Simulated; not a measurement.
# Y3Cu: from a guess to a relaxed structure

Aim: relax a trial structure of Y3Cu and see where it ends.

Computed with an electronic-structure code (DFT PBE, scalar-relativistic, plane waves, PAW, unless a step's input says otherwise).

**1. The starting structure**

Symmetry: Pm-3m, No. 221, cubic system. The conventional cell has a = 4.779 Å, b = 4.779 Å, c = 4.779 Å, α = 90.00°, β = 90.00°, γ = 90.00°. Y (site symmetry 4/mmm) is surrounded by 8 Y at 3.38 Å and 4 Cu at 3.38 Å. Cu (site symmetry m-3m) has 12 Y at 3.38 Å as nearest neighbours.

Structure file:

```
CELL_PARAMETERS angstrom
4.77894 0.00000 0.00000
0.00000 4.77894 0.00000
0.00000 0.00000 4.77894
ATOMIC_POSITIONS crystal
Y 0.50000 0.00000 0.00000
Y 0.00000 0.50000 0.00000
Y 0.00000 0.00000 0.50000
Cu 0.50000 0.50000 0.50000
```

A structure generator made this guess: ordered superstructure of fcc (Pm-3m, No. 221). Its size is a rough estimate.

**2. A first look at the guess**

File input.yaml:

```yaml
crystal:
  lattice:
    - [4.7789395, 0.0, 0.0]
    - [0.0, 4.7789395, 0.0]
    - [0.0, 0.0, 4.7789395]
  atoms:
    - { symbol: "Y", position: [0.5, 0.0, 0.0] }
    - { symbol: "Y", position: [0.0, 0.5, 0.0] }
    - { symbol: "Y", position: [0.0, 0.0, 0.5] }
    - { symbol: Cu, position: [0.5, 0.5, 0.5] }
basis:
  ecutwfc: 420
kpoints:
  mp_grid: { grid: [4, 4, 4] }
hamiltonian:
  xc: pbe
scf:
  occupations: { method: gaussian, width: 0.1 }
  lower_state_search: "off"
output:
  forces: true
  stress: true
  eigenvalues: true
```

Command:

```bash
$ dft run input.yaml --threads 1 --pin off --max-ram 2048MiB --backend cpu --events-out ev --progress --plain --runs-dir out
```

The log of the run, shortened:

```text
[...]
SCF converged after 7 iterations
Free energy (F): -18170.648815 eV
[...]
E sigma→0 (E₀):  -18170.636835 eV
Entropy (-TS):   -0.023961 eV (-5.990 meV/atom)
Fermi energy:    10.234902 eV
[...]
--- Forces (eV/Å), atoms counted from 1 ---
  atom   1  Y     -0.00000000    -0.00000000     0.00000000
  atom   2  Y      0.00000000     0.00000000    -0.00000000
  atom   3  Y      0.00000000    -0.00000000     0.00000000
  atom   4  Cu     0.00000000    -0.00000000     0.00000000
[...]
--- Stress (GPa, compression-positive) ---
       -1.943416       0.000000       0.000000
        0.000000      -1.943416       0.000000
        0.000000       0.000000      -1.943416
  P = ⅓ Tr σ = -1.9434 GPa (-19.434 kbar)
--- Band table (eV; the first three rows and the last of 10) ---
[...]
```

Wall time 4 s (1 thread of Arm Neoverse V1, shared host); peak memory 0.37 GiB.

The probe gives pressure -1.9 GPa, largest force 0.00 eV/Å, gap on this mesh none (metal). The relaxation goes to the converged mesh at once.

**3. Relaxation on the finer mesh**

Edit input.yaml of step 2 so:

```diff
@@ -13,3 +13,3 @@
 kpoints:
-  mp_grid: { grid: [4, 4, 4] }
+  mp_grid: { grid: [10, 10, 10] }
 hamiltonian:
@@ -18,3 +18,2 @@
   occupations: { method: gaussian, width: 0.1 }
-  lower_state_search: "off"
 output:
@@ -23 +22,10 @@
   eigenvalues: true
+  write_density: true
+  write_potential: true
+  elf: true
+  volumetric_format: npy
+relax:
+  adjacent_minimum: "off"
+  f_tol: 0.01
+  max_steps: 80
+  cell: { stress_tol: 0.05 }
```

Command:

```bash
$ dft run input.yaml --threads 1 --pin off --max-ram 2048MiB --backend cpu --events-out ev --progress --plain --runs-dir out
```

The log of the run:

```text
Warning: RAYON_NUM_THREADS=1 ignored (pool sized by the plan → 1); use --threads N
Engine: dft, aarch64-unknown-linux-gnu
Pseudopotentials: kind: paw
Pseudopotential: Y, paw, valence charge 11, recommended cutoff 420 eV (normal), Y.paw
Pseudopotential: Cu, paw, valence charge 19, recommended cutoff 420 eV (normal), Cu.paw
Functional definition: PBE
  parameter kappa = 0.804
  parameter beta = 0.06672455060314922
  exchange = pbe_x(kappa = kappa, mu = beta*pi^2/3)
  correlation = pbe_c(beta = beta)
Crystal: 4 atoms, lattice volume = 109.143 Å³
Basis set: ecut = 420 eV, 2103 PW (Γ), exchange–correlation on 64×64×64 points (8 copies of the dense FFT grid, shifted against one another)
Bands: 32, of which v1, the nominal top of the filled ones, is band 26 counted from 1 (25 counted from 0)
Symmetry: 48 space group operations
Space group: Pm-3m (ITA 221), of the structure as read, at distance tolerance 4.8e-5 Å
k-points: 56 of 1000
Non-local potential: Y, projectors of the file, l = 0: 3, l = 1: 2, l = 2: 2, l = 3: 1
Non-local potential: Cu, projectors of the file, l = 0: 3, l = 1: 2, l = 2: 3, l = 3: 1
PAW form: soft (Blöchl's): semilocal exchange-correlation on the pseudo side does not see the compensation charge
PAW one-centre angular grid: Y, 590 points (default); XC on 64 Gauss nodes
PAW one-centre angular grid: Cu, 590 points (default); XC on 64 Gauss nodes
Initial density: superposition of atomic densities (neutral atoms: chi_scale 0, normalization atom), corrected by the library's trained network
Initial wavefunctions: pseudopotential atomic-orbital guess
Functional: x = pbe(κ = 0.804, μ = 0.2195149727645171), c = pbe(β = 0.06672455060314922)
SCF iter   1: F=—  HF=-18170.594480 eV  |F-HF|=—  |Δ(HF+E_count)|=         —  Δρ=2.51e-3  dr2=7.12e-3  ethr=1.77e-3  ⟨swp⟩=5.0  Hψ=6301  notcnv=0
preconditioner: auto → Kerker (q_TF=auto, 2.411 Å⁻¹)  [metal: Δε(μ)=0.007 eV  Ē_g=3.145 eV  σ=0.100 eV  W_gap=0.04  n_scr=26 (ndim 8)  ℏωp=15.9 eV  f_vac=0.000  D(μ)=6.16/eV (n_scr^D=56)]
SCF iter   2: F=—  HF=-18170.595866 eV  |F-HF|=—  |Δ(HF+E_count)|=   1.39e-3  Δρ=1.45e-3  dr2=3.19e-3  ethr=1.37e-5  ⟨swp⟩=2.2  Hψ=3253  notcnv=0
SCF iter   3: F=—  HF=-18170.595898 eV  |F-HF|=—  |Δ(HF+E_count)|=   3.15e-5  Δρ=1.10e-3  dr2=9.34e-4  ethr=6.13e-6  ⟨swp⟩=2.3  Hψ=2489  notcnv=0
SCF iter   4: F=—  HF=-18170.595749 eV  |F-HF|=—  |Δ(HF+E_count)|=   1.48e-4  Δρ=2.88e-4  dr2=8.04e-5  ethr=1.80e-6  ⟨swp⟩=2.0  Hψ=2696  notcnv=0
SCF iter   5: F=—  HF=-18170.595765 eV  |F-HF|=—  |Δ(HF+E_count)|=   1.55e-5  Δρ=6.96e-5  dr2=6.16e-6  ethr=1.55e-7  ⟨swp⟩=2.0  Hψ=2239  notcnv=0
SCF iter   6: F=—  HF=-18170.595765 eV  |F-HF|=—  |Δ(HF+E_count)|=   6.02e-7  Δρ=2.88e-5  dr2=6.06e-7  ethr=1.19e-8  ⟨swp⟩=1.2  Hψ=1814  notcnv=0
SCF iter   7: F=-18170.595765 eV  HF=-18170.595765 eV  |F-HF|=1.41e-7  |Δ(HF+E_count)|=   5.60e-8  Δρ=1.08e-5  dr2=8.24e-8  ethr=1.92e-10  ⟨swp⟩=8.0  Hψ=10107  notcnv=0
SCF 1 converged in 7 iterations: F = -18170.595765 eV  dr2 = 8.24e-8
relax step   1: F+E_penalty+E_count = -18170.59576515 eV  Δ(F+E_penalty+E_count) = +0.000e0 eV  max|allowed force component| = 2.347e-29 eV/Å  Δτ_max = 0.0000 Å  P = -1.677 GPa  Ω = 109.143 Å³  (7 SCF iters, dr2 threshold 1.00e-7 eV, accepted)
Crystal: 4 atoms, lattice volume = 104.503 Å³
Basis set: ecut = 420 eV, 2007 PW (Γ), exchange–correlation on 64×64×64 points (8 copies of the dense FFT grid, shifted against one another)
Initial density: handed on by an earlier stage of this run
Initial wavefunctions: those handed on with the density
iter 1 solved again at ethr=8.36e-4 eV; its pass at ethr=3.10e-3 eV (dr2=4.35e-1 eV) is discarded
SCF iter   1: F=—  HF=-18170.662519 eV  |F-HF|=—  |Δ(HF+E_count)|=         —  Δρ=2.04e-2  dr2=4.35e-1  ethr=8.36e-4  ⟨swp⟩=1.0  Hψ=8804  notcnv=0
preconditioner: auto → Kerker (q_TF=auto, 2.429 Å⁻¹)  [metal: Δε(μ)=0.018 eV  Ē_g=3.053 eV  σ=0.100 eV  W_gap=0.10  n_scr=26 (ndim 8)  ℏωp=16.2 eV  f_vac=0.000  D(μ)=6.01/eV (n_scr^D=56)]
SCF iter   2: F=—  HF=-18170.627066 eV  |F-HF|=—  |Δ(HF+E_count)|=   3.55e-2  Δρ=4.12e-3  dr2=4.23e-2  ethr=8.36e-4  ⟨swp⟩=2.0  Hψ=2417  notcnv=0
SCF iter   3: F=—  HF=-18170.620523 eV  |F-HF|=—  |Δ(HF+E_count)|=   6.54e-3  Δρ=2.90e-3  dr2=1.54e-2  ethr=8.14e-5  ⟨swp⟩=1.0  Hψ=2241  notcnv=0
SCF iter   4: F=—  HF=-18170.618810 eV  |F-HF|=—  |Δ(HF+E_count)|=   1.71e-3  Δρ=4.26e-4  dr2=3.41e-4  ethr=2.95e-5  ⟨swp⟩=2.0  Hψ=2081  notcnv=0  defer=1
SCF iter   5: F=—  HF=-18170.618873 eV  |F-HF|=—  |Δ(HF+E_count)|=   6.35e-5  Δρ=2.64e-4  dr2=5.37e-5  ethr=6.55e-7  ⟨swp⟩=2.0  Hψ=2334  notcnv=0  defer=1
SCF iter   6: F=—  HF=-18170.618871 eV  |F-HF|=—  |Δ(HF+E_count)|=   2.58e-6  Δρ=2.87e-5  dr2=8.77e-7  ethr=1.03e-7  ⟨swp⟩=2.0  Hψ=2095  notcnv=0  defer=1
SCF iter   7: F=-18170.618871 eV  HF=-18170.618871 eV  |F-HF|=1.83e-8  |Δ(HF+E_count)|=   1.39e-7  Δρ=9.29e-6  dr2=8.21e-8  ethr=7.69e-10  ⟨swp⟩=9.9  Hψ=12505  notcnv=0
SCF 2 converged in 7 iterations: F = -18170.618871 eV  dr2 = 8.21e-8
relax step   2: F+E_penalty+E_count = -18170.61887103 eV  Δ(F+E_penalty+E_count) = -2.311e-2 eV  max|allowed force component| = 2.038e-29 eV/Å  Δτ_max = 0.0000 Å  P = +0.170 GPa  Ω = 104.503 Å³  energy of the carried Pulay correction = +3.511e-4 eV  (7 SCF iters, dr2 threshold 4.00e-7 eV, accepted)
Crystal: 4 atoms, lattice volume = 104.912 Å³
iter 1 solved again at ethr=5.38e-6 eV; its pass at ethr=3.10e-3 eV (dr2=2.80e-3 eV) is discarded
SCF iter   1: F=—  HF=-18170.619414 eV  |F-HF|=—  |Δ(HF+E_count)|=         —  Δρ=1.65e-3  dr2=2.92e-3  ethr=5.38e-6  ⟨swp⟩=1.0  Hψ=7003  notcnv=0
preconditioner: auto → Kerker (q_TF=auto, 2.427 Å⁻¹)  [metal: Δε(μ)=0.021 eV  Ē_g=3.261 eV  σ=0.100 eV  W_gap=0.12  n_scr=26 (ndim 8)  ℏωp=16.2 eV  f_vac=0.000  D(μ)=5.86/eV (n_scr^D=56)]
SCF iter   2: F=—  HF=-18170.619130 eV  |F-HF|=—  |Δ(HF+E_count)|=   2.85e-4  Δρ=2.25e-4  dr2=1.78e-4  ethr=5.38e-6  ⟨swp⟩=2.0  Hψ=2083  notcnv=0
SCF iter   3: F=—  HF=-18170.619080 eV  |F-HF|=—  |Δ(HF+E_count)|=   4.93e-5  Δρ=2.32e-4  dr2=1.12e-4  ethr=3.42e-7  ⟨swp⟩=2.0  Hψ=2121  notcnv=0
SCF iter   4: F=—  HF=-18170.619067 eV  |F-HF|=—  |Δ(HF+E_count)|=   1.33e-5  Δρ=5.73e-5  dr2=1.88e-6  ethr=2.15e-7  ⟨swp⟩=2.0  Hψ=2229  notcnv=0
SCF iter   5: F=—  HF=-18170.619043 eV  |F-HF|=—  |Δ(HF+E_count)|=   2.36e-5  Δρ=1.75e-5  dr2=3.29e-7  ethr=3.61e-9  ⟨swp⟩=2.0  Hψ=3188  notcnv=0
SCF iter   6: F=-18170.619043 eV  HF=-18170.619043 eV  |F-HF|=1.91e-9  |Δ(HF+E_count)|=   4.29e-8  Δρ=2.56e-6  dr2=8.39e-9  ethr=1.38e-10  ⟨swp⟩=7.2  Hψ=9952  notcnv=0
SCF 3 converged in 6 iterations: F = -18170.619043 eV  dr2 = 8.39e-9
relax step   3: F+E_penalty+E_count = -18170.61904336 eV  Δ(F+E_penalty+E_count) = -1.723e-4 eV  max|allowed force component| = 1.453e-29 eV/Å  Δτ_max = 0.0000 Å  P = -0.009 GPa  Ω = 104.912 Å³  energy of the carried Pulay correction = +3.195e-4 eV  (6 SCF iters, dr2 threshold 7.19e-8 eV, accepted)
Initial wavefunctions: pseudopotential atomic-orbital guess (no wavefunctions were taken with the density)
iter 1 solved again at ethr=6.67e-8 eV; its pass at ethr=3.10e-3 eV (dr2=3.47e-5 eV) is discarded
SCF iter   1: F=—  HF=-18170.618705 eV  |F-HF|=—  |Δ(HF+E_count)|=         —  Δρ=3.54e-5  dr2=1.64e-7  ethr=6.67e-8  ⟨swp⟩=3.2  Hψ=11517  notcnv=0
preconditioner: auto → Kerker (q_TF=auto, 2.427 Å⁻¹)  [metal: Δε(μ)=0.018 eV  Ē_g=3.242 eV  σ=0.100 eV  W_gap=0.10  n_scr=26 (ndim 8)  ℏωp=16.2 eV  f_vac=0.000  D(μ)=5.88/eV (n_scr^D=56)]
SCF iter   2: F=—  HF=-18170.618682 eV  |F-HF|=—  |Δ(HF+E_count)|=   2.22e-5  Δρ=2.77e-5  dr2=4.86e-7  ethr=3.15e-10  ⟨swp⟩=2.0  Hψ=3228  notcnv=0
SCF iter   3: F=—  HF=-18170.618682 eV  |F-HF|=—  |Δ(HF+E_count)|=   2.50e-8  Δρ=7.60e-6  dr2=1.85e-8  ethr=3.15e-10  ⟨swp⟩=2.0  Hψ=2182  notcnv=0
SCF iter   4: F=—  HF=-18170.618682 eV  |F-HF|=—  |Δ(HF+E_count)|=   2.09e-9  Δρ=2.57e-6  dr2=1.56e-9  ethr=3.55e-11  ⟨swp⟩=2.0  Hψ=3184  notcnv=0
SCF iter   5: F=—  HF=-18170.618682 eV  |F-HF|=—  |Δ(HF+E_count)|=   1.37e-9  Δρ=5.35e-7  dr2=1.08e-10  ethr=3.00e-12  ⟨swp⟩=2.0  Hψ=2228  notcnv=0
SCF iter   6: F=-18170.618682 eV  HF=-18170.618682 eV  |F-HF|=3.64e-12  |Δ(HF+E_count)|=  4.00e-11  Δρ=2.37e-7  dr2=1.71e-11  ethr=1.00e-12  ⟨swp⟩=5.1  Hψ=7276  notcnv=0
SCF 4 converged in 6 iterations: F = -18170.618682 eV  dr2 = 1.71e-11
relax step   4: F+E_penalty+E_count = -18170.61868249 eV  Δ(F+E_penalty+E_count) = +3.609e-4 eV  max|allowed force component| = 2.176e-29 eV/Å  Δτ_max = 0.0000 Å  P = -0.006 GPa  Ω = 104.912 Å³  stress off target by 6.44e-3 GPa  SCF on the basis re-selected at this cell (its energy is not comparable with the rows above)  (6 SCF iters)
basis re-selected at this cell: Δ(F+E_penalty+E_count) = +3.609e-4 eV, ΔP = +0.003 GPa vs the last step (what re-selecting the basis moved, of the pressure what is left beyond the Pulay correction that the steps carried, after the strain that the cell walked since its last selection, with what the two solves' SCF thresholds leave and, on support functions, any second-order correction that the steps lacked; it is no measure of the basis error at this ecutwfc). This SCF's stress stands 6.44e-3 GPa from its target on what of the cell is left free (relax.cell.stress_tol is 5.00e-2 GPa) and its largest allowed force component is 2.18e-29 eV/Å (relax.f_tol is 1.00e-2 eV/Å): within both
SCF converged after 6 iterations
Free energy (F): -18170.618682 eV
Harris-Foulkes:  -18170.618682 eV  (|F-HF|=3.64e-12)
Internal energy: -18170.589280 eV  (E = F + TS)
E sigma→0 (E₀):  -18170.603981 eV
Entropy (-TS):   -0.029403 eV (-7.351 meV/atom)
Fermi energy:    10.704735 eV
--- Per-component energies (eV) ---
  E_band       = -786.976303
  E_kinetic    = 1216.295444
  E_local      = -7344.831280  (includes V_loc(G=0)·N_el)
  E_nonlocal   = 539.673225
  E_hartree    = 3062.453429
  E_xc         = -608.916921
  E_vxc        = -711.918498  (∫ρ·V_xc dr)
  E_paw        = -10138.686498  (= ΣΔE_a)
  E_vpaw       = -611.102239  (= ΣTr[D̂ρ^β])
  E_aug_tail   = 0.000294  (compensation charges beyond the density's cutoff)
  E_ewald      = -4896.576973
  E_smearing   = -0.029403  (= −TS)
  E_closure    = 0.000000  (closes the sum)
  Σ components = -18170.618682   (vs F -18170.618682, Δ=0.00e0)
--- Forces (eV/Å), atoms counted from 1 ---
  atom   1  Y      0.00000000    -0.00000000     0.00000000
  atom   2  Y     -0.00000000    -0.00000000    -0.00000000
  atom   3  Y      0.00000000     0.00000000     0.00000000
  atom   4  Cu     0.00000000    -0.00000000     0.00000000
  max |Σ_I F_I| component: 3.08e-29 eV/Å
--- Stress (GPa, compression-positive) ---
       -0.006442      -0.000000      -0.000000
       -0.000000      -0.006442      -0.000000
       -0.000000      -0.000000      -0.006442
  P = ⅓ Tr σ = -0.0064 GPa (-0.064 kbar)
--- Band table (eV; the first three rows and the last of 56) ---
  k-point 0: bands = ["-101.5616", "-58.9229", "-58.9229", "-58.9229", "-31.9163", "-31.7592", "-31.7592", "-12.2484", "-12.2484", "-12.2484", "-11.7667", "-11.7667", "-11.7667", "-11.5328", "-11.5328", "-11.5328", "5.3541", "7.9280", "7.9430", "7.9430", "8.1500", "8.1500", "8.1500", "10.4298", "10.4298", "10.4298", "10.5420", "10.5420", "12.8807", "12.8807", "12.8807", "14.2520"]
  k-point 1: bands = ["-101.5616", "-58.9229", "-58.9229", "-58.9229", "-31.9129", "-31.7626", "-31.7592", "-12.2387", "-12.2387", "-12.2336", "-11.7703", "-11.7703", "-11.7684", "-11.5534", "-11.5402", "-11.5402", "5.4457", "7.9547", "7.9687", "8.0034", "8.1593", "8.1656", "8.1656", "10.4160", "10.4424", "10.4541", "10.4541", "10.6112", "12.7011", "12.7011", "12.7787", "14.1594"]
  k-point 2: bands = ["-101.5616", "-58.9229", "-58.9229", "-58.9229", "-31.9032", "-31.7724", "-31.7590", "-12.2112", "-12.2112", "-12.1898", "-11.7817", "-11.7817", "-11.7730", "-11.6121", "-11.5592", "-11.5592", "5.7130", "7.9839", "8.0338", "8.1837", "8.2055", "8.2075", "8.2075", "10.0462", "10.4779", "10.5130", "10.5130", "10.8208", "12.3949", "12.3949", "12.6243", "13.9263"]
  k-point 55: bands = ["-101.5616", "-58.9229", "-58.9229", "-58.9229", "-31.8105", "-31.8105", "-31.8105", "-12.5352", "-12.1616", "-12.1616", "-12.1616", "-11.5760", "-11.5760", "-11.5275", "-11.5275", "-11.5275", "7.2905", "7.9543", "7.9543", "7.9543", "8.4039", "8.4039", "9.6733", "9.6733", "9.6733", "11.2482", "11.2482", "11.2482", "11.9953", "12.4080", "12.4080", "12.4080"]
--- Relaxed structure (3 steps of the walk, 3 accepted, 1 SCFs on fresh bases) ---
  F+E_penalty+E_count = -18170.61868249 eV   max|allowed force component| = 2.176e-29 eV/Å   (the final SCF, on the basis selected at the relaxed cell)
  cell:  # Å, volume = 104.9124 Å³
    - [4.716381014656955, 8.425943506694156e-35, -2.8888949165808538e-34]
    - [4.0123540508067405e-36, 4.716381014656955, 0.0]
    - [-3.5308715647099327e-34, 0.0, 4.716381014656955]
  atoms:
    - { symbol: Y, position: [0.5, -5.772187343937613e-36, -1.528821414172736e-48] }
    - { symbol: Y, position: [-2.4767931148562847e-35, 0.5, -7.636034628280766e-48] }
    - { symbol: Y, position: [-2.308874937577929e-35, 2.203926076763484e-36, 0.5] }
    - { symbol: Cu, position: [0.5, 0.5, 0.5] }
```

Run time: 42 s. Hardware: 1 thread of Arm Neoverse V1, shared host; peak memory 0.45 GiB.

Relaxation path:

| step | E - E(step 1) (eV/cell) | largest force component (eV/Å) | pressure (GPa) | volume (Å³) |
| --- | --- | --- | --- | --- |
| 1 | 0.0000 | 0.0000 | -1.68 | 109.14 |
| 2 | -0.0231 | 0.0000 | 0.17 | 104.50 |
| 3 | -0.0233 | 0.0000 | -0.01 | 104.91 |
| 4 | -0.0229 | 0.0000 | -0.01 | 104.91 |

Step 1 is the start. Step 4 repeats the geometry before it on a plane-wave basis chosen anew for that cell, so its energy need not be comparable with the rows above.

|  | before | after | change |
| --- | --- | --- | --- |
| a (Å) | 4.779 | 4.716 | -1.3 % |
| b (Å) | 4.779 | 4.716 | -1.3 % |
| c (Å) | 4.779 | 4.716 | -1.3 % |
| volume (Å³/atom) | 27.29 | 26.23 | -3.9 % |
| shortest distance (Å) | 3.379 | 3.335 | -1.3 % |
| space group (0.01 Å) | Pm-3m | Pm-3m | same |

The run keeps the 48 symmetry operations of the start, so it could not have lowered the symmetry.

Density in a lattice plane of the grid's cell (edges 4.72 and 4.72 Å, at 0.500 of the third edge), which holds Y and Cu.

Values in e/Å³, 12 rows by 12 columns:
```
 3.65  2.96  0.96  0.18  0.09  0.08  0.07  0.08  0.09  0.18  0.96  2.96
 1.41  0.96  0.33  0.13  0.11  0.10  0.10  0.10  0.11  0.13  0.33  0.96
 0.22  0.18  0.13  0.12  0.14  0.18  0.18  0.18  0.14  0.12  0.13  0.18
 0.09  0.09  0.11  0.14  0.25  0.61  1.07  0.61  0.25  0.14  0.11  0.09
 0.08  0.08  0.10  0.18  0.61  5.47 16.97  5.47  0.61  0.18  0.10  0.08
 0.07  0.07  0.10  0.18  1.07 16.97 69.94 16.97  1.07  0.18  0.10  0.07
 0.08  0.08  0.10  0.18  0.61  5.47 16.97  5.47  0.61  0.18  0.10  0.08
 0.09  0.09  0.11  0.14  0.25  0.61  1.07  0.61  0.25  0.14  0.11  0.09
 0.22  0.18  0.13  0.12  0.14  0.18  0.18  0.18  0.14  0.12  0.13  0.18
 1.41  0.96  0.33  0.13  0.11  0.10  0.10  0.10  0.11  0.13  0.33  0.96
 3.65  2.96  0.96  0.18  0.09  0.08  0.07  0.08  0.09  0.18  0.96  2.96
 3.15  3.65  1.41  0.22  0.09  0.08  0.07  0.08  0.09  0.22  1.41  3.65
```
Columns run along the first of these edges and rows up along the second, over one cell in 12 and 12 even steps from the bottom left corner. Atoms in the plane (fractional): Y at (1.00, 1.00), Cu at (0.50, 0.50).

ELF in the same plane.

Ten even steps from '0' (0.08) to '9' (0.93):
```
578984000234443200048987
889862001234443210026898
888631012333333321013688
554210123332223332101245
000001233211111233210000
000012322111111122321000
111233211111111111233211
223333211123432111233332
334432111147874111123443
444432111259995211123444
334432111147874111123443
223333211123432111233332
111233211111111111233211
000012322111111122321000
000001233211111233210000
554210123332223332101245
888631012333333321013688
889862001234443210026898
578984000234443200048987
358985000133433100058985
```
Columns run along the first of these edges and rows up along the second, over one cell in 24 and 20 even steps from the bottom left corner. Atoms in the plane (fractional): Y at (1.00, 1.00), Cu at (0.50, 0.50).

Both are smooth fields of the valence electrons: close to the nuclei they are not physical.

Outside the cores ELF peaks at 0.81 between the atoms, 2.4 Å from Y.

**4. Changed: xc rpbe, occupations.method fermi_dirac, occupations.width 0.05, ecutwfc left out**

File input.yaml:

```yaml
crystal:
  lattice:
    - [4.7163810147, 0.0, 0.0]
    - [0.0, 4.7163810147, 0.0]
    - [0.0, 0.0, 4.7163810147]
  atoms:
    - { symbol: "Y", position: [0.5, 0.0, 0.0] }
    - { symbol: "Y", position: [0.0, 0.5, 0.0] }
    - { symbol: "Y", position: [0.0, 0.0, 0.5] }
    - { symbol: Cu, position: [0.5, 0.5, 0.5] }
kpoints:
  mp_grid: { grid: [10, 10, 10] }
hamiltonian:
  xc: rpbe
scf:
  occupations: { method: fermi_dirac, width: 0.05 }
output:
  forces: true
  eigenvalues: true
  stress: true
```

Command:

```bash
$ dft run input.yaml --threads 1 --pin off --max-ram 2048MiB --backend cpu --events-out ev --progress --plain --runs-dir out
```

The log of the run, shortened:

```text
Warning: RAYON_NUM_THREADS=1 ignored (pool sized by the plan → 1); use --threads N
[...]
[... 3 set-up lines as earlier in the session ...]
Functional definition: RPBE
[...]
Crystal: 4 atoms, lattice volume = 104.912 Å³
Basis set: ecut = 420 eV, 2103 PW (Γ), exchange–correlation on 64×64×64 points (8 copies of the dense FFT grid, shifted against one another)
Bands: 32, of which v1, the nominal top of the filled ones, is band 26 counted from 1 (25 counted from 0)
[... 1 set-up line as earlier in the session ...]
Space group: Pm-3m (ITA 221), of the structure as read, at distance tolerance 4.7e-5 Å
k-points: 56 of 1000
[...]
SCF iter   1: F=—  HF=-18196.174877 eV  |F-HF|=—  |Δ(HF+E_count)|=         —  Δρ=3.36e-3  dr2=8.97e-3  ethr=1.77e-3  ⟨swp⟩=5.4  Hψ=6488  notcnv=0
[...]
SCF iter   7: F=-18196.177756 eV  HF=-18196.177756 eV  |F-HF|=4.02e-8  |Δ(HF+E_count)|=   1.35e-8  Δρ=6.71e-6  dr2=3.46e-8  ethr=1.92e-10  ⟨swp⟩=4.1  Hψ=6201  notcnv=0
[...]
SCF converged after 7 iterations
Free energy (F): -18196.177756 eV
[...]
E sigma→0 (E₀):  -18196.153085 eV
Entropy (-TS):   -0.049343 eV (-12.336 meV/atom)
Fermi energy:    10.817052 eV
[...]
--- Forces (eV/Å), atoms counted from 1 ---
  atom   1  Y     -0.00000000    -0.00000000    -0.00000000
  atom   2  Y      0.00000000     0.00000000     0.00000000
  atom   3  Y      0.00000000     0.00000000     0.00000000
  atom   4  Cu     0.00000000    -0.00000000     0.00000000
[...]
--- Stress (GPa, compression-positive) ---
        1.889747      -0.000000       0.000000
        0.000000       1.889747       0.000000
        0.000000       0.000000       1.889747
  P = ⅓ Tr σ = 1.8897 GPa (18.897 kbar)
--- Band table (eV; the first three rows and the last of 56) ---
[...]
```

It took 9.3 s on 1 thread of Arm Neoverse V1, shared host; peak memory 0.43 GiB.

| run | ending | energy change | pressure (GPa) | gap (eV) | force (eV/Å) | cycles | time |
| --- | --- | --- | --- | --- | --- | --- | --- |
| step 3 | converged | - | 0.0 | 0.00 | 0.00 | - | 42 s |
| variant | converged | not comparable | 1.9 | 0.00 | 0.00 | 7 | 9.3 s |

Total energies don't compare across a change of functional; the pressure goes from 0.0 to 1.9 GPa. The smearing changed too.

**5. Outcome**

| quantity | value |
| --- | --- |
| symmetry at the end (tolerance 0.05 Å) | space group Pm-3m (No. 221) |
| conventional cell | a = 4.716 Å, b = 4.716 Å, c = 4.716 Å, α = 90.00°, β = 90.00°, γ = 90.00° |
| volume | 26.23 Å³/atom |
| energy over the elements | +0.14 eV/atom |
| gap on the mesh | none (metal) |

What this shows: The space group Pm-3m (No. 221) is kept, and the volume per atom shrinks by 3.9 % from the first guess. With a positive formation energy it can't be a ground state. No finished test with a distortion of lower symmetry is shown, so the end may be a saddle point.
